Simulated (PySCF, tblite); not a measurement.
# C₄H₁₀BBrN₂: geometry, infrared bands and NMR shifts

Wanted: the infrared bands and NMR shifts of C₄H₁₀BBrN₂ (`C[C@@H](/C=C\Br)B(N)N`), by calculation.

The runs use tblite 0.8.0 and PySCF 2.14.0, with density-fitted response routines of our own; the level of theory stands in each step. All values are computed, except where a source is named. Atoms count from 0, in the outputs and in this text.

## (1) The starting structure

18 atoms, charge 0, multiplicity 1; geometry from: force field or distance geometry start.

Bonds of the start (Å): C0–C1 1.54, C1–C2 1.52, C2–C3 1.35, C3–Br4 1.91, C1–B5 1.60, B5–N6 1.52, B5–N7 1.51, C0–H8 1.11, C0–H9 1.12, C0–H10 1.12, C1–H11 1.11, C2–H12 1.08, C3–H13 1.09, N6–H14 1.04, N6–H15 1.05, N7–H16 1.05, N7–H17 1.05.

## (2) Optimising the geometry with GFN2-xTB

What the job is given:

```
{"job": {"kind": "relax", "xc": "GFN2-xTB", "basis": "xTB"}, "charge": 0, "multiplicity": 1}
C      0.326900    -0.673600     1.872300
C      0.512000     0.096500     0.549900
C      1.434800    -0.684300    -0.365600
C      2.105400    -0.109800    -1.388200
Br     2.040800     1.754900    -1.783400
B     -0.903000     0.351200    -0.147700
N     -1.385800     1.781900    -0.359400
N     -1.741800    -0.820200    -0.604200
H      1.304600    -0.832900     2.370900
H     -0.329800    -0.087300     2.570100
H     -0.156000    -1.663800     1.692600
H      0.978700     1.066000     0.813400
H      1.524800    -1.751900    -0.215000
H      2.737100    -0.744700    -2.008600
H     -1.553200     1.909900    -1.378000
H     -2.316300     1.862300     0.130600
H     -1.912600    -0.698800    -1.629100
H     -2.675400    -0.749100    -0.132300
```

Run with:

```
$ OMP_NUM_THREADS=1 python probes_run.py task.json out
```

This one command runs all jobs of the session in turn.

The log of the run:

```text
step      E/eV     max force
  0    -674.15714    1.676
  1    -674.34661    1.250
  2    -674.42592    0.663
  3    -674.44682    0.353
  4    -674.45614    0.218
  5    -674.46156    0.202
  6    -674.46671    0.256
  7    -674.47312    0.270
  8    -674.47917    0.235
  9    -674.48515    0.200
 10    -674.49116    0.177
 11    -674.49701    0.220
 12    -674.50209    0.203
 13    -674.50645    0.195
 14    -674.51071    0.150
 15    -674.51564    0.228
 16    -674.52176    0.255
 17    -674.53060    0.326
 18    -674.54596    0.580
 19    -674.57119    0.721
 20    -674.62216    0.939
 21    -674.64748    1.975
 22    -674.86312    1.864
 23    -675.02340    1.212
 24    -675.12927    1.856
 25    -675.28675    0.742
 26    -675.35616    0.861
 27    -675.41666    0.534
 28    -675.45268    0.597
 29    -675.49789    0.557
 30    -675.52923    0.636
 31    -675.56111    0.520
 32    -675.59213    0.526
 33    -675.63084    0.454
 34    -675.68762    0.827
 35    -675.72182    0.530
 36    -675.75670    0.803
 37    -675.79942    0.906
 38    -675.83163    0.515
 39    -675.85668    0.887
 40    -675.86872    1.361
 41    -675.90360    0.343
 42    -675.92257    0.318
 43    -675.97379    1.020
 44    -675.99773    0.465
 45    -676.01442    0.322
 46    -676.03767    0.462
 47    -676.04596    0.209
 48    -676.05585    0.164
 49    -676.06274    0.167
 50    -676.06786    0.156
 51    -676.07148    0.141
 52    -676.07395    0.089
 53    -676.07573    0.072
 54    -676.07701    0.073
 55    -676.07796    0.069
 56    -676.07868    0.070
 57    -676.07929    0.061
 58    -676.07982    0.046
 59    -676.08022    0.039
 60    -676.08054    0.044
 61    -676.08084    0.045
 62    -676.08114    0.043
 63    -676.08139    0.034
 64    -676.08161    0.036
 65    -676.08183    0.036
 66    -676.08213    0.052
 67    -676.08255    0.061
 68    -676.08299    0.051
 69    -676.08333    0.042
 70    -676.08362    0.043
 71    -676.08395    0.051
 72    -676.08430    0.049
 73    -676.08459    0.032
 74    -676.08476    0.030
 75    -676.08488    0.033
 76    -676.08502    0.040
 77    -676.08515    0.037
 78    -676.08524    0.026
 79    -676.08531    0.024
 80    -676.08540    0.023
 81    -676.08552    0.028
 82    -676.08565    0.027
 83    -676.08572    0.019
 84    -676.08576    0.017
 85    -676.08579    0.018
 86    -676.08582    0.018
 87    -676.08585    0.015
 88    -676.08588    0.014
 89    -676.08591    0.015
 90    -676.08595    0.018
 91    -676.08600    0.022
 92    -676.08605    0.022
 93    -676.08609    0.020
 94    -676.08614    0.018
 95    -676.08621    0.021
 96    -676.08630    0.022
 97    -676.08638    0.022
 98    -676.08645    0.022
 99    -676.08652    0.027
100    -676.08663    0.036
101    -676.08679    0.046
102    -676.08700    0.049
103    -676.08727    0.043
104    -676.08759    0.050
105    -676.08792    0.045
106    -676.08818    0.039
107    -676.08833    0.026
108    -676.08841    0.023
109    -676.08850    0.027
110    -676.08863    0.028
111    -676.08879    0.032
112    -676.08893    0.024
113    -676.08904    0.026
114    -676.08911    0.025
115    -676.08917    0.019
116    -676.08923    0.017
117    -676.08929    0.020
118    -676.08940    0.028
119    -676.08956    0.034
120    -676.08972    0.035
121    -676.08983    0.028
122    -676.08990    0.022
123    -676.08997    0.031
124    -676.09010    0.042
125    -676.09024    0.038
126    -676.09033    0.019
127    -676.09037    0.014
128    -676.09040    0.014
129    -676.09043    0.024
130    -676.09047    0.018
131    -676.09051    0.015
132    -676.09054    0.015
133    -676.09057    0.019
134    -676.09065    0.030
135    -676.09077    0.033
136    -676.09093    0.035
137    -676.09106    0.030
138    -676.09117    0.023
139    -676.09126    0.032
140    -676.09139    0.027
141    -676.09160    0.039
142    -676.09184    0.045
143    -676.09207    0.044
144    -676.09229    0.045
145    -676.09248    0.046
146    -676.09272    0.039
147    -676.09290    0.046
148    -676.09313    0.047
149    -676.09337    0.045
150    -676.09366    0.056
151    -676.09392    0.093
152    -676.09412    0.037
153    -676.09425    0.023
154    -676.09433    0.018
155    -676.09441    0.023
156    -676.09458    0.025
157    -676.09476    0.029
158    -676.09497    0.030
159    -676.09518    0.029
160    -676.09533    0.025
161    -676.09533    0.038
162    -676.09546    0.045
163    -676.09554    0.021
164    -676.09560    0.023
165    -676.09571    0.022
166    -676.09575    0.020
167    -676.09582    0.017
168    -676.09590    0.018
169    -676.09597    0.017
170    -676.09604    0.029
171    -676.09614    0.021
172    -676.09627    0.031
173    -676.09640    0.031
174    -676.09653    0.028
175    -676.09665    0.025
176    -676.09672    0.022
177    -676.09680    0.018
178    -676.09687    0.018
179    -676.09693    0.019
180    -676.09697    0.018
181    -676.09701    0.017
182    -676.09706    0.019
183    -676.09711    0.019
184    -676.09718    0.022
185    -676.09724    0.018
186    -676.09729    0.019
187    -676.09735    0.023
188    -676.09741    0.025
189    -676.09746    0.020
190    -676.09748    0.011
191    -676.09750    0.010
192    -676.09751    0.011
193    -676.09753    0.009
```

Relaxation path: (not every step is listed)

```
step  energy from step 0 (eV)  largest force (eV/Å)
   0                   0.0000                1.6756
   1                  -0.1895                1.2495
   2                  -0.2688                0.6626
   3                  -0.2897                0.3528
   4                  -0.2990                0.2184
   5                  -0.3044                0.2017
   6                  -0.3096                0.2555
   7                  -0.3160                0.2703
   8                  -0.3220                0.2348
  26                  -1.1990                0.8607
  44                  -1.8406                0.4647
  62                  -1.9240                0.0426
  80                  -1.9283                0.0226
  98                  -1.9293                0.0224
 116                  -1.9321                0.0174
 134                  -1.9335                0.0296
 152                  -1.9370                0.0374
 170                  -1.9389                0.0292
 188                  -1.9403                0.0245
 189                  -1.9403                0.0201
 190                  -1.9403                0.0114
 191                  -1.9404                0.0104
 192                  -1.9404                0.0110
 193                  -1.9404                0.0095
```

Distances of close pairs at the start and the end, largest changes first:

```csv
bond,before (Å),after (Å),change (Å)
B5–N6,1.525,1.399,-0.126
B5–N7,1.511,1.401,-0.110
N6–H15,1.055,1.005,-0.050
N7–H17,1.049,1.004,-0.044
N7–H16,1.046,1.003,-0.043
C0–H9,1.123,1.087,-0.036
N6–H14,1.040,1.004,-0.036
C1–C2,1.516,1.488,-0.029
```

The final coordinates are the input of the step that follows.

## (3) Infrared spectrum with GFN2-xTB

What the job is given:

```
{"job": {"kind": "ir", "xc": "GFN2-xTB", "basis": "xTB"}, "charge": 0, "multiplicity": 1}
C      0.373063    -0.811649     1.764671
C      0.400494     0.078107     0.519131
C      1.272961    -0.516495    -0.528800
C      2.049409     0.129180    -1.383135
Br     2.225989     2.020574    -1.399776
B     -1.062352     0.321246    -0.141339
N     -1.337436     1.561338    -0.726527
N     -2.021310    -0.699905    -0.153903
H      1.364898    -0.881353     2.210095
H     -0.307298    -0.398904     2.505168
H      0.042938    -1.818962     1.518606
H      0.810867     1.051440     0.804967
H      1.239543    -1.595875    -0.619016
H      2.640987    -0.340044    -2.151205
H     -0.672047     2.311826    -0.769196
H     -2.206005     1.780019    -1.181989
H     -1.886160    -1.598451     0.270419
H     -2.937301    -0.585774    -0.549826
```

The log of the run:

```text
mode    cm-1     km/mol
  1      17.2      0.22
  2      57.2      1.45
  3     114.4      1.19
  4     143.2      1.41
  5     199.1      0.77
  6     227.8      0.29
  7     254.9      0.62
  8     337.5      2.59
  9     390.7     22.60
 10     398.9      3.96
 11     430.9      1.06
 12     469.7      9.73
 13     494.5    253.40
 14     513.0    108.85
 15     535.1     26.60
 16     543.5      7.21
 17     637.1      5.54
 18     702.0     11.45
 19     768.0     10.61
 20     814.5      6.61
 21     871.4      0.88
 22     891.5     45.46
 23     940.6     28.03
 24    1024.7     18.56
 25    1096.4      1.30
 26    1115.7      2.23
 27    1185.6     23.48
 28    1228.8     20.89
 29    1255.0    187.49
 30    1268.0     63.95
 31    1326.6      8.97
 32    1399.4    168.51
 33    1412.9     42.16
 34    1506.0      5.65
 35    1509.7     12.41
 36    1540.6     92.34
 37    1542.6    172.23
 38    1664.5     30.19
 39    2944.6     44.09
 40    3006.5     49.63
 41    3021.4     30.94
 42    3035.3     29.05
 43    3041.3     35.51
 44    3092.2     19.26
 45    3507.3      3.90
 46    3515.2      3.23
 47    3550.8      0.45
 48    3561.2      1.96
```

Which atoms move in the most intense modes:

| cm⁻¹ | km/mol | atoms |
| --- | --- | --- |
| 494 | 253.4 | H15 60 %, H17 17 %, N6 11 % |
| 513 | 108.8 | H14 61 %, H16 24 % |
| 1255 | 187.5 | B5 55 % |
| 1268 | 64.0 | H12 32 %, H13 24 %, H11 17 % |
| 1399 | 168.5 | B5 46 % |
| 1541 | 92.3 | H14 38 %, H15 37 %, N6 16 % |
| 1543 | 172.2 | H17 35 %, H16 35 %, N7 16 % |
| 3006 | 49.6 | H8 83 % |

## (4) Nuclear shieldings: PBE0/pcSseg-1

Settings changed since step 3:

```diff
@@ -1,2 +1,2 @@
-{"job": {"kind": "ir", "xc": "GFN2-xTB", "basis": "xTB"}, "charge": 0, "multiplicity": 1}
+{"job": {"kind": "nmr", "xc": "PBE0", "basis": "pcSseg-1"}, "charge": 0, "multiplicity": 1}
 C      0.373063    -0.811649     1.764671
```

With the program's defaults for keys left out, this is: GIAO PBE0/pcSseg-1 NMR shielding, non-relativistic, gas phase.

The log of the run:

```text
coarse grid: 68192 points
cycle   1  E = -2865.9803105599  dE = -2.660e-01  |g| = 8.948e-01  |ddm| = 3.826e+00
cycle   2  E = -2865.9435395311  dE =  3.677e-02  |g| = 8.023e-01  |ddm| = 1.066e+00
cycle   3  E = -2866.0606367271  dE = -1.171e-01  |g| = 2.114e-01  |ddm| = 7.907e-01
cycle   4  E = -2866.0700566241  dE = -9.420e-03  |g| = 8.597e-02  |ddm| = 2.367e-01
cycle   5  E = -2866.0717850756  dE = -1.728e-03  |g| = 1.477e-02  |ddm| = 7.072e-02
cycle   6  E = -2866.0718311615  dE = -4.609e-05  |g| = 2.937e-03  |ddm| = 1.350e-02
cycle   7  E = -2866.0718331286  dE = -1.967e-06  |g| = 1.100e-03  |ddm| = 3.910e-03
final grid: 144824 points
cycle   8  E = -2866.0718320515  dE =  7.142e-08  |g| = 1.347e-03  |ddm| = 3.268e-03
cycle   9  E = -2866.0718317196  dE =  3.319e-07  |g| = 1.765e-03  |ddm| = 2.922e-03
cycle  10  E = -2866.0718324953  dE = -7.757e-07  |g| = 1.222e-04  |ddm| = 1.726e-03
cycle  11  E = -2866.0718324991  dE = -3.814e-09  |g| = 1.863e-05  |ddm| = 1.255e-04
cycle  12  E = -2866.0718324992  dE = -7.185e-11  |g| = 9.498e-06  |ddm| = 2.720e-05
converged SCF energy = -2866.0718324992

GIAO shielding tensors (ppm)
atom      isotropic    diamagn.    paramagn.     s11        s22        s33       span
  0 C      168.831     245.976     -77.146    158.269    161.969    186.253     27.984
  1 C      157.461     247.761     -90.300    143.001    161.460    167.922     24.920
  2 C       34.418     256.582    -222.165    -82.857     50.321    135.788    218.644
  3 C       64.413     250.313    -185.900    -24.751     98.468    119.522    144.274
  4 Br    2194.765    3124.726    -929.961   1660.104   2135.639   2788.554   1128.449
  5 B       74.069     193.622    -119.552     49.767     63.360    109.081     59.313
  6 N      199.492     316.360    -116.868    157.630    199.164    241.683     84.053
  7 N      207.634     317.027    -109.392    160.808    214.695    247.400     86.592
  8 H       30.453      29.285       1.168     25.506     28.562     37.290     11.783
  9 H       30.507      29.775       0.732     26.156     27.902     37.463     11.307
 10 H       30.826      31.311      -0.485     26.921     29.430     36.127      9.206
 11 H       29.175      32.970      -3.795     24.643     28.720     34.162      9.519
 12 H       25.464      32.378      -6.914     23.531     24.308     28.552      5.021
 13 H       25.689      29.405      -3.716     19.979     26.920     30.167     10.188
 14 H       28.710      32.053      -3.343     20.925     28.427     36.779     15.853
 15 H       29.654      30.665      -1.011     23.222     26.708     39.032     15.810
 16 H       29.520      32.679      -3.159     22.545     28.943     37.073     14.527
 17 H       29.726      30.674      -0.948     23.428     26.697     39.055     15.626
```

Run time: 54 s. Hardware: 1 thread of Arm Neoverse V1, shared host; peak memory 0.95 GiB.

The references, computed at this level on geometries of the same kind, shield at (ppm): 1H TMS 31.72, 13C TMS 186.9, 15N NH3 267.7, 11B BF3·OEt2 100.1, 79Br HBr 2622. Their shielding less the atom's gives the shift. The references are single molecules in the gas phase, so shifts against H2O, NH3, PH3, H3PO4 or CFCl3 are not on the usual liquid scales and can be off by tens of ppm. Atoms listed in one row are averaged.

| atoms | environment | σ (ppm) | δ (ppm) | δ scaled to CDCl3 |
| --- | --- | --- | --- | --- |
| C2 | alkene CH | 34.4 | 152.5 | 146.9 |
| C3 | alkene CH | 64.4 | 122.5 | 102.8 |
| C1 | allylic sp3 CH bonded to B | 157.5 | 29.5 | 26.8 |
| C0 | methyl carbon | 168.8 | 18.1 | 15.7 |
| H12 | hydrogen on an alkene CH | 25.46 | 6.25 | 6.00 |
| H13 | hydrogen on an alkene CH | 25.69 | 6.03 | 5.79 |
| H11 | hydrogen on an allylic sp3 CH bonded to B | 29.17 | 2.54 | 2.50 |
| H14, H15, H16, H17 | hydrogen on a nitrogen bonded to B | 29.40 | 2.31 | – |
| H8, H9, H10 | hydrogen on a methyl carbon | 30.60 | 1.12 | 1.16 |
| Br4 | bromine bonded to C | 2195 | 427 | – |
| B5 | boron bonded to C, 2 N | 74.1 | 26.0 | – |
| N6, N7 | nitrogen bonded to B, 2 H | 203.6 | 64.2 | – |

The scaled column applies a straight-line fit of computed shieldings to shifts measured in CDCl3, with any fitted terms for Cl, Br or S neighbours (root-mean-square error 0.16 ppm for H, 1.9 ppm for C).

Charges from the same density, by scheme (e):

| atoms | Mulliken | IAO | Hirshfeld | ESP fit |
| --- | --- | --- | --- | --- |
| C0 | -0.22 | -0.40 | -0.12 | -0.57 |
| C1 | -0.45 | -0.25 | -0.09 | 0.26 |
| C2 | -0.12 | -0.12 | -0.04 | -0.06 |
| C3 | -0.09 | -0.25 | -0.07 | -0.43 |
| Br4 | -0.15 | -0.02 | -0.01 | -0.05 |
| B5 | 0.56 | 0.30 | 0.16 | 0.61 |
| N6, N7 | -0.47 | -0.59 | -0.27 | -1.08 |

Mayer bond orders: C0–C1 1.05, C1–C2 1.01, C2–C3 1.88, C3–Br4 1.02, C1–B5 0.84, B5–N6 1.27, B5–N7 1.23.

Orbitals, density, ELF and potential are computed afterwards from the orbital file.

Frontier orbitals at PBE0/pcSseg-1, with the share of their density that lies nearest to each atom:

| orbital | energy (eV) | lies on |
| --- | --- | --- |
| HOMO | -6.67 | Br4 30 %; C2, C3 about 21 % each |
| LUMO | 0.21 | C2, C3 about 29 % each; H12, H13 about 8 % each; Br4 7 % |

ELF in a plane through or near 5 of the atoms.

Values, 10 rows by 14 columns:
```
0.00 0.00 0.00 0.00 0.00 0.00 0.00 0.00 0.00 0.00 0.00 0.00 0.00 0.00
0.00 0.00 0.00 0.00 0.00 0.00 0.00 0.01 0.01 0.00 0.00 0.00 0.00 0.00
0.00 0.00 0.00 0.00 0.01 0.07 0.30 0.58 0.95 0.08 0.00 0.00 0.00 0.00
0.00 0.00 0.00 0.00 0.02 0.39 0.29 0.28 0.64 0.01 0.01 0.00 0.00 0.00
0.00 0.00 0.00 0.10 0.17 0.03 0.56 0.41 0.51 0.24 0.25 0.03 0.00 0.00
0.00 0.00 0.00 0.32 0.54 0.30 0.85 0.68 0.36 0.10 0.31 0.16 0.05 0.00
0.00 0.00 0.00 0.00 0.06 0.82 0.75 0.15 0.06 0.67 0.45 0.82 0.67 0.02
0.00 0.00 0.00 0.01 0.82 0.96 0.76 0.80 0.07 0.87 0.51 0.88 0.63 0.01
0.00 0.00 0.00 0.00 0.30 0.58 0.03 0.02 0.00 0.36 0.46 0.27 0.03 0.00
0.00 0.00 0.00 0.00 0.00 0.00 0.00 0.00 0.00 0.00 0.00 0.00 0.00 0.00
```
The map spans 11.3 Å across and 10.4 Å up, centred on the molecule. Atoms in the plane (x, y in Å): C0 (-0.2, 1.9), C1 (0.3, 0.4), Br4 (2.7, -1.7), N6 (-0.9, -1.9), H15 (-1.6, -2.6).

log10 of the density (e/Å³) in the same plane.

Ten even steps from ' ' (-4.0) to '@' (2.4):
```
                                                        
                                                        
                    ......::::::....                    
                ....::::----------::..                  
                ..::--====++++++==--::..                
              ..::--==++********++==--::..              
              ..::--==++**##****++==--::::..            
            ..::----==++******++++==------::....        
          ..::----======++******++++====----::::..      
        ..::--======++++****##****++========----::..    
        ..::--====++++++********++++==++++====----::    
        ..::----==++++**++++++======++++**++++==--::..  
          ..::--==++******++++====++****%%**++++==--::  
            ::--==++**@@##**++====++**##%%##**++==--::  
            ::--==**********++======++******++++==--..  
            ..--==++++++++====----====++++======--::..  
              ..::----------::::::::----------::::..    
                ............      ....::::::....        
                                                        
                                                        
```
The map spans 11.3 Å across and 10.4 Å up, centred on the molecule. Atoms in the plane (x, y in Å): C0 (-0.2, 1.9), C1 (0.3, 0.4), Br4 (2.7, -1.7), N6 (-0.9, -1.9), H15 (-1.6, -2.6).

On the surface of density 0.002 e/bohr³ the electrostatic potential runs from -0.96 V near N6 to 1.56 V near H17.

## (5) Outcome

```
                                                               quantity                             value
                              strongest single infrared mode (GFN2-xTB)              494 cm⁻¹, 253 km/mol
                                           zero-point energy (GFN2-xTB)                     90.2 kcal/mol
                                 13C shifts against TMS (PBE0/pcSseg-1)      152.5, 122.5, 29.5, 18.1 ppm
 1H shifts against TMS (PBE0/pcSseg-1, means over atoms taken as alike)  6.25, 6.03, 2.54, 2.31, 1.12 ppm
                                79Br shifts against HBr (PBE0/pcSseg-1)                           427 ppm
                            11B shifts against BF3·OEt2 (PBE0/pcSseg-1)                          26.0 ppm
15N shifts against NH3 (PBE0/pcSseg-1, means over atoms taken as alike)                          64.2 ppm
                                  surface potential, least and greatest                -0.96 V and 1.56 V
```

In words: The optimisation took 193 steps and gained 1.940 eV; among the close pairs (by a distance rule), B5–N6 changed most, from 1.525 to 1.399 Å. All 48 modes are real, so the xTB geometry is a minimum. The strongest single mode, at 494 cm⁻¹, moves mainly H15. GFN2-xTB is a fitted tight-binding method: band positions and strengths are rough. Its intensities can rank the bands wrongly. C3 stands next to heavy halogen, whose spin-orbit shielding this run leaves out, so the computed shift lies too far downfield, most of all for carbon beside Br or I. At PBE0/pcSseg-1: Shielding is most anisotropic at Br4 (span 1128 ppm, paramagnetic term -930 ppm). Spin-orbit coupling is left out, which matters for shieldings and couplings at and beside the heavy atoms.
